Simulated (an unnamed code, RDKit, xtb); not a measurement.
# C5H10Cl2: ranking a sample of isomers, part 2 of 2

Which of a sample of isomers of C5H10Cl2 is the most stable in the gas at 298.15 K, and what are its properties? 

xtb, the unnamed code and PySCF; isolated molecules. The steps go on from the part before.

### Step 7. Vibrations and thermal terms

The lowest few in one piece go on as finalists (c010a drops out). In this search the thermal terms come from GFN2-xTB at its own nearest minimum. The first, c017a:

The input, start.xyz:

```xyz
17
c017a
C     -1.518794     0.479066    -0.268700
C     -0.363068     0.153512     0.661757
C      0.972341    -0.240859    -0.009430
C      1.465188     0.772639    -1.033973
C      2.049119    -0.585838     1.014349
Cl    -0.076476     1.605339     1.746538
Cl     0.596452    -1.815900    -0.914922
H     -1.714763    -0.376220    -0.930553
H     -1.299857     1.363355    -0.883561
H     -2.423284     0.688914     0.318764
H     -0.642052    -0.654673     1.350712
H      1.631514     1.739548    -0.534990
H      0.739645     0.914978    -1.845631
H      2.412736     0.434264    -1.475768
H      2.339008     0.318005     1.568602
H      1.683707    -1.334095     1.732657
H      2.934318    -0.993680     0.506875
```

Run with:

```sh
$ xtb start.xyz --gfn 2 --ohess tight
```

The log of the run (excerpt; [...] marks lines left out):

```text
* xtb version 6.7.1
[...]
          :  # basis functions                  50          :
[...]
          :  # electrons                        44          :
[...]
          :  Hamiltonian                  GFN2-xTB          :
[...]
          :  net charge                          0          :
          :  unpaired electrons                  0          :
[...]
   *** convergence criteria satisfied after 12 iterations ***
[...]
   *** GEOMETRY OPTIMIZATION CONVERGED AFTER 9 ITERATIONS ***
[...]
   *** convergence criteria satisfied after 3 iterations ***
[...]
         ::                     SUMMARY                     ::
         :::::::::::::::::::::::::::::::::::::::::::::::::::::
         :: total energy             -24.926199433457 Eh    ::
         :: gradient norm              0.000110098290 Eh/a0 ::
         :: HOMO-LUMO gap              6.026962828976 eV    ::
         ::.................................................::
         :: SCC energy               -25.160292253348 Eh    ::
         :: -> isotropic ES            0.013169978449 Eh    ::
         :: -> anisotropic ES          0.001267951005 Eh    ::
         :: -> anisotropic XC          0.010423212516 Eh    ::
         :: -> dispersion             -0.013843535202 Eh    ::
         :: repulsion energy           0.234092819891 Eh    ::
         :: add. restraining           0.000000000000 Eh    ::
         :: total charge              -0.000000000000 e     ::
         :::::::::::::::::::::::::::::::::::::::::::::::::::::
[...]
        22        2.0000           -0.4124268             -11.2227 (HOMO)
        23                         -0.1909397              -5.1957 (LUMO)
[...]
molecular dipole:
                 x           y           z       tot (Debye)
 q only:        0.107       0.201      -0.184
   full:        0.062       0.116      -0.119       0.452
molecular quadrupole (traceless):
[...]
          | TOTAL ENERGY              -24.926199433488 Eh   |
          | TOTAL ENTHALPY            -24.777009719429 Eh   |
          | TOTAL FREE ENERGY         -24.820929856889 Eh   |
          | GRADIENT NORM               0.000110232047 Eh/α |
[...]
```

### Step 8. Zero-point energy and free-energy terms

As xtb prints them, at 298.15 K, with its own treatment of low modes:

```
label                  SMILES     spin  lowest mode (cm⁻¹)  zero-point (kcal/mol)  G − E (kcal/mol)
c017a     C[C@H](Cl)C(C)(C)Cl  singlet                  73                   87.3              66.1
c247a        CC[C@](C)(Cl)CCl  singlet                  66                   87.6              66.2
c816a  CC[C@@H](Cl)[C@H](C)Cl  singlet                  57                   87.6              65.9
c680a         C[C@H](Cl)CCCCl  singlet                  20                   87.9              66.2
c326a           CC(C)(CCl)CCl  singlet                  53                   87.6              66.6
```

### Step 9. Energies at the top level

Each finalist gets a single point at CCSD(T)/def2-SVP + MP2/def2-TZVPP - MP2/def2-SVP.

c017a, CCSD(T)/def2-SVP:

The input, input.yaml:

```yaml
crystal:
  periodic: [false, false, false]
  atoms:
    - {symbol: C, position_ang: [-1.518794, 0.479066, -0.268700]}
    - {symbol: C, position_ang: [-0.363068, 0.153512, 0.661757]}
    - {symbol: C, position_ang: [0.972341, -0.240859, -0.009430]}
    - {symbol: C, position_ang: [1.465188, 0.772639, -1.033973]}
    - {symbol: C, position_ang: [2.049119, -0.585838, 1.014349]}
    - {symbol: Cl, position_ang: [-0.076476, 1.605339, 1.746538]}
    - {symbol: Cl, position_ang: [0.596452, -1.815900, -0.914922]}
    - {symbol: H, position_ang: [-1.714763, -0.376220, -0.930553]}
    - {symbol: H, position_ang: [-1.299857, 1.363355, -0.883561]}
    - {symbol: H, position_ang: [-2.423284, 0.688914, 0.318764]}
    - {symbol: H, position_ang: [-0.642052, -0.654673, 1.350712]}
    - {symbol: H, position_ang: [1.631514, 1.739548, -0.534990]}
    - {symbol: H, position_ang: [0.739645, 0.914978, -1.845631]}
    - {symbol: H, position_ang: [2.412736, 0.434264, -1.475768]}
    - {symbol: H, position_ang: [2.339008, 0.318005, 1.568602]}
    - {symbol: H, position_ang: [1.683707, -1.334095, 1.732657]}
    - {symbol: H, position_ang: [2.934318, -0.993680, 0.506875]}
basis:
  gaussian: {orbitals: def2-SVP}
correlation: {method: ccsd_t, frozen_orbitals: {C: 1, H: 0, Cl: 5}}
```

Run with:

```sh
$ dft run input.yaml --threads 4 --pin off --max-ram 7830MiB --events-out events.jsonl --progress --plain --runs-dir runs
```

The log of the run (excerpt; [...] marks lines left out):

```text
Warning: RAYON_NUM_THREADS=4 ignored (pool sized by the plan → 4); use --threads N
Functional definition: HF
  name "HF"
[...]
1572 factors; integrals over basis functions are off by at most 1.4e-3 eV
[...]
mean field -30306.43233992 eV, -1113.7408460543 hartree, gradient 2.6e-6 eV, S^2 0.000000; 0 other end points of the search recorded, 0 dependent functions left out
15 core orbitals not correlated: weight in the atoms' cores, before any rotation towards them, 1.000 or more for the frozen orbitals, at most 0.000 for the correlated occupied ones
reference -30306.43233992 eV, -1113.7408460543 hartree; 22, 22 occupied and 119, 119 virtual orbitals, 1572 factors
second order -27.07250869 eV of doubles, -0.00000000 eV of singles
cycle   1  -28.48816975 eV  change    -1.4e0 eV  update   1.1e-1
[...]
cycle   8  -29.31135966 eV  change   -1.2e-5 eV  update   3.3e-5
perturbative correction -0.89170568 eV, -0.0327695795 hartree
Total energy: -30336.63540526 eV, -1114.8507882334 hartree
```

It took 45 s on 4 threads of Arm Neoverse V1, shared host; peak memory 1.5 GiB.

### Step 10. c017a at MP2/def2-TZVPP

input.yaml: that of step 9 with these lines changed.

```diff
@@ -21,3 +21,6 @@
 basis:
-  gaussian: {orbitals: def2-SVP}
-correlation: {method: ccsd_t, frozen_orbitals: {C: 1, H: 0, Cl: 5}}
+  gaussian:
+    orbitals: def2-TZVPP
+correlation:
+  method: mp2
+  frozen_orbitals: {C: 1, H: 0, Cl: 5}
```

Run with:

```sh
$ dft run input.yaml --threads 4 --pin off --max-ram 7830MiB --events-out events.jsonl --progress --plain --runs-dir runs
```

The log of the run:

```text
Warning: RAYON_NUM_THREADS=4 ignored (pool sized by the plan → 4); use --threads N
[... 2 set-up lines as earlier in the session ...]
  exchange = exact_x
  correlation = 0
2216 factors; integrals over basis functions are off by at most 8.6e-4 eV
mean field evaluation 1: about -30316.0736 eV, gradient 3.8e1 eV
mean field evaluation 2: about -30316.4477 eV, gradient 3.8e1 eV
mean field evaluation 4: about -30320.6840 eV, gradient 3.9e0 eV
mean field evaluation 8: about -30320.7447 eV, gradient 3.2e-1 eV
mean field -30320.74507252 eV, -1114.2668292761 hartree, gradient 2.5e-6 eV, S^2 0.000000; 0 other end points of the search recorded, 0 dependent functions left out
15 core orbitals not correlated: weight in the atoms' cores, before any rotation towards them, 1.000 or more for the frozen orbitals, at most 0.000 for the correlated occupied ones
reference -30320.74507252 eV, -1114.2668292761 hartree; 22, 22 occupied and 342, 342 virtual orbitals, 2216 factors
second order -34.37557338 eV of doubles, -0.00000000 eV of singles
Total energy: -30355.12064590 eV, -1115.5301082971 hartree
```

Wall time 14 s (4 threads of Arm Neoverse V1, shared host); peak memory 1.6 GiB.

### Step 11. c247a at CCSD(T)/def2-SVP

The input, input.yaml:

```yaml
crystal:
  periodic: [false, false, false]
  atoms:
    - {symbol: C, position_ang: [-1.640675, 0.490774, -0.572624]}
    - {symbol: C, position_ang: [-0.345630, 0.267769, 0.202053]}
    - {symbol: C, position_ang: [0.943981, 0.259907, -0.627816]}
    - {symbol: C, position_ang: [2.161505, -0.036859, 0.237913]}
    - {symbol: C, position_ang: [0.880531, -0.639526, -1.863898]}
    - {symbol: Cl, position_ang: [1.181160, 1.949479, -1.349479]}
    - {symbol: Cl, position_ang: [0.555349, -2.365748, -1.420038]}
    - {symbol: H, position_ang: [-1.852729, -0.347217, -1.254475]}
    - {symbol: H, position_ang: [-1.594209, 1.418756, -1.162159]}
    - {symbol: H, position_ang: [-2.491460, 0.570970, 0.120875]}
    - {symbol: H, position_ang: [-0.388961, -0.702599, 0.724127]}
    - {symbol: H, position_ang: [-0.227859, 1.039188, 0.979453]}
    - {symbol: H, position_ang: [2.091048, -1.065110, 0.624137]}
    - {symbol: H, position_ang: [2.209493, 0.658826, 1.087476]}
    - {symbol: H, position_ang: [3.090043, 0.056774, -0.343331]}
    - {symbol: H, position_ang: [0.076674, -0.327912, -2.539185]}
    - {symbol: H, position_ang: [1.834044, -0.618994, -2.405209]}
basis:
  gaussian:
    orbitals: def2-SVP
magnetization:
  spin_polarized: false
  initial_magnetization: 0
correlation:
  method: ccsd_t
  frozen_orbitals: {C: 1, H: 0, Cl: 5}
```

Run with:

```sh
$ dft run input.yaml --threads 4 --pin off --max-ram 7830MiB --events-out events.jsonl --progress --plain --runs-dir runs
```

The log of the run (excerpt; [...] marks lines left out):

```text
Warning: RAYON_NUM_THREADS=4 ignored (pool sized by the plan → 4); use --threads N
[... 2 set-up lines as earlier in the session ...]
[...]
1574 factors; integrals over basis functions are off by at most 1.4e-3 eV
[...]
mean field -30306.40048785 eV, -1113.7396755125 hartree, gradient 2.9e-6 eV, S^2 0.000000; 0 other end points of the search recorded, 0 dependent functions left out
15 core orbitals not correlated: weight in the atoms' cores, before any rotation towards them, 1.000 or more for the frozen orbitals, at most 0.000 for the correlated occupied ones
reference -30306.40048785 eV, -1113.7396755125 hartree; 22, 22 occupied and 119, 119 virtual orbitals, 1574 factors
second order -27.02211291 eV of doubles, -0.00000000 eV of singles
cycle   1  -28.46451621 eV  change    -1.4e0 eV  update   1.1e-1
[...]
cycle   8  -29.28032013 eV  change   -1.2e-5 eV  update   3.1e-5
perturbative correction -0.88082971 eV, -0.0323698949 hartree
Total energy: -30336.56163770 eV, -1114.8480773254 hartree
```

It took 47 s on 4 threads of Arm Neoverse V1, shared host; peak memory 1.5 GiB.

### Step 12. Putting it together

Energies in kcal/mol from c017a; G adds the thermal terms to the CCSD(T)/def2-SVP + MP2/def2-TZVPP - MP2/def2-SVP energy. The columns left of the relaxed level are at the tight-binding geometries.

```
label                  SMILES     spin  GFN2-xTB  HF/STO-3G  r2SCAN-D4/def2-SVP  B3LYP-D3(BJ)/def2-SVP  HF/def2-SVP  MP2/def2-SVP  CCSD(T)/def2-SVP + MP2/def2-TZVPP - MP2/def2-SVP    G  share at equilibrium     T1
c017a     C[C@H](Cl)C(C)(C)Cl  singlet       0.0        0.0                 0.0                    0.0          0.0           0.0                                               0.0  0.0                91.6 %  0.009
c247a        CC[C@](C)(Cl)CCl  singlet       2.9        1.0                 1.8                    1.4          0.7           1.9                                               1.4  1.5                 6.8 %  0.008
c816a  CC[C@@H](Cl)[C@H](C)Cl  singlet       3.3        0.3                 3.1                    2.3          0.8           3.8                                               3.0  2.8                 0.8 %  0.008
c326a           CC(C)(CCl)CCl  singlet       4.7        1.6                 4.3                    3.8          2.7           4.0                                               2.6  3.1                 0.5 %  0.008
c680a         C[C@H](Cl)CCCCl  singlet       5.1       -0.7                 4.2                    2.6          0.1           5.1                                               3.3  3.4                 0.3 %  0.008
```

Lowest found: c017a, `C[C@H](Cl)C(C)(C)Cl`, a singlet. Bond lengths: C1–C2 1.519 Å, C2–C3 1.546 Å, C3–C4 1.523 Å, C3–C5 1.525 Å, C2–Cl6 1.835 Å, C3–Cl7 1.855 Å, C1–H8 1.099 Å, C1–H9 1.099 Å, C1–H10 1.099 Å, C2–H11 1.098 Å, C4–H12 1.101 Å, C4–H13 1.098 Å, C4–H14 1.099 Å, C5–H15 1.099 Å, C5–H16 1.100 Å, C5–H17 1.099 Å. Some angles: C1–C2–C3 116.5°, C1–C2–Cl6 108.1°, C3–C2–Cl6 108.9°, C2–C3–C4 113.7°, C2–C3–C5 112.1°, C2–C3–Cl7 104.7°, C4–C3–C5 111.9°, C4–C3–Cl7 107.6°, C5–C3–Cl7 106.2°, C1–C2–H11 110.4°.

```xyz
17

C    -1.5188    0.4791   -0.2687
C    -0.3631    0.1535    0.6618
C     0.9723   -0.2409   -0.0094
C     1.4652    0.7726   -1.0340
C     2.0491   -0.5858    1.0143
Cl   -0.0765    1.6053    1.7465
Cl    0.5965   -1.8159   -0.9149
H    -1.7148   -0.3762   -0.9306
H    -1.2999    1.3634   -0.8836
H    -2.4233    0.6889    0.3188
H    -0.6421   -0.6547    1.3507
H     1.6315    1.7395   -0.5350
H     0.7396    0.9150   -1.8456
H     2.4127    0.4343   -1.4758
H     2.3390    0.3180    1.5686
H     1.6837   -1.3341    1.7327
H     2.9343   -0.9937    0.5069
```

### Step 13. Results

What follows sums up all 2 parts.

```
                                 quantity                                                                     value
                   lowest structure found                                              C[C@H](Cl)C(C)(C)Cl, singlet
                            next finalist                       CC[C@](C)(Cl)CCl, singlet, 1.5 kcal/mol higher in G
share at equilibrium, among the finalists                                                                    91.6 %
                                   funnel  46 starts, 46 minima at GFN2-xTB, 18 screening runs, 6 relaxed, 5 ranked
```

**Reading.** `C[C@H](Cl)C(C)(C)Cl` comes out lowest. The margin, 1.5 kcal/mol, is modest. GFN2-xTB, r2SCAN-D4/def2-SVP, B3LYP-D3(BJ)/def2-SVP, HF/def2-SVP and MP2/def2-SVP already put its bonding pattern lowest among the structures in one piece; HF/STO-3G favours the singlet C[C@H](Cl)CCCCl. 30 minima inside the window were never screened. Lowest found is not proven lowest: the search is finite, and each finalist counts with one conformer. The lowest isomer need not be the one that is made and kept in a bottle, which depends on barriers.
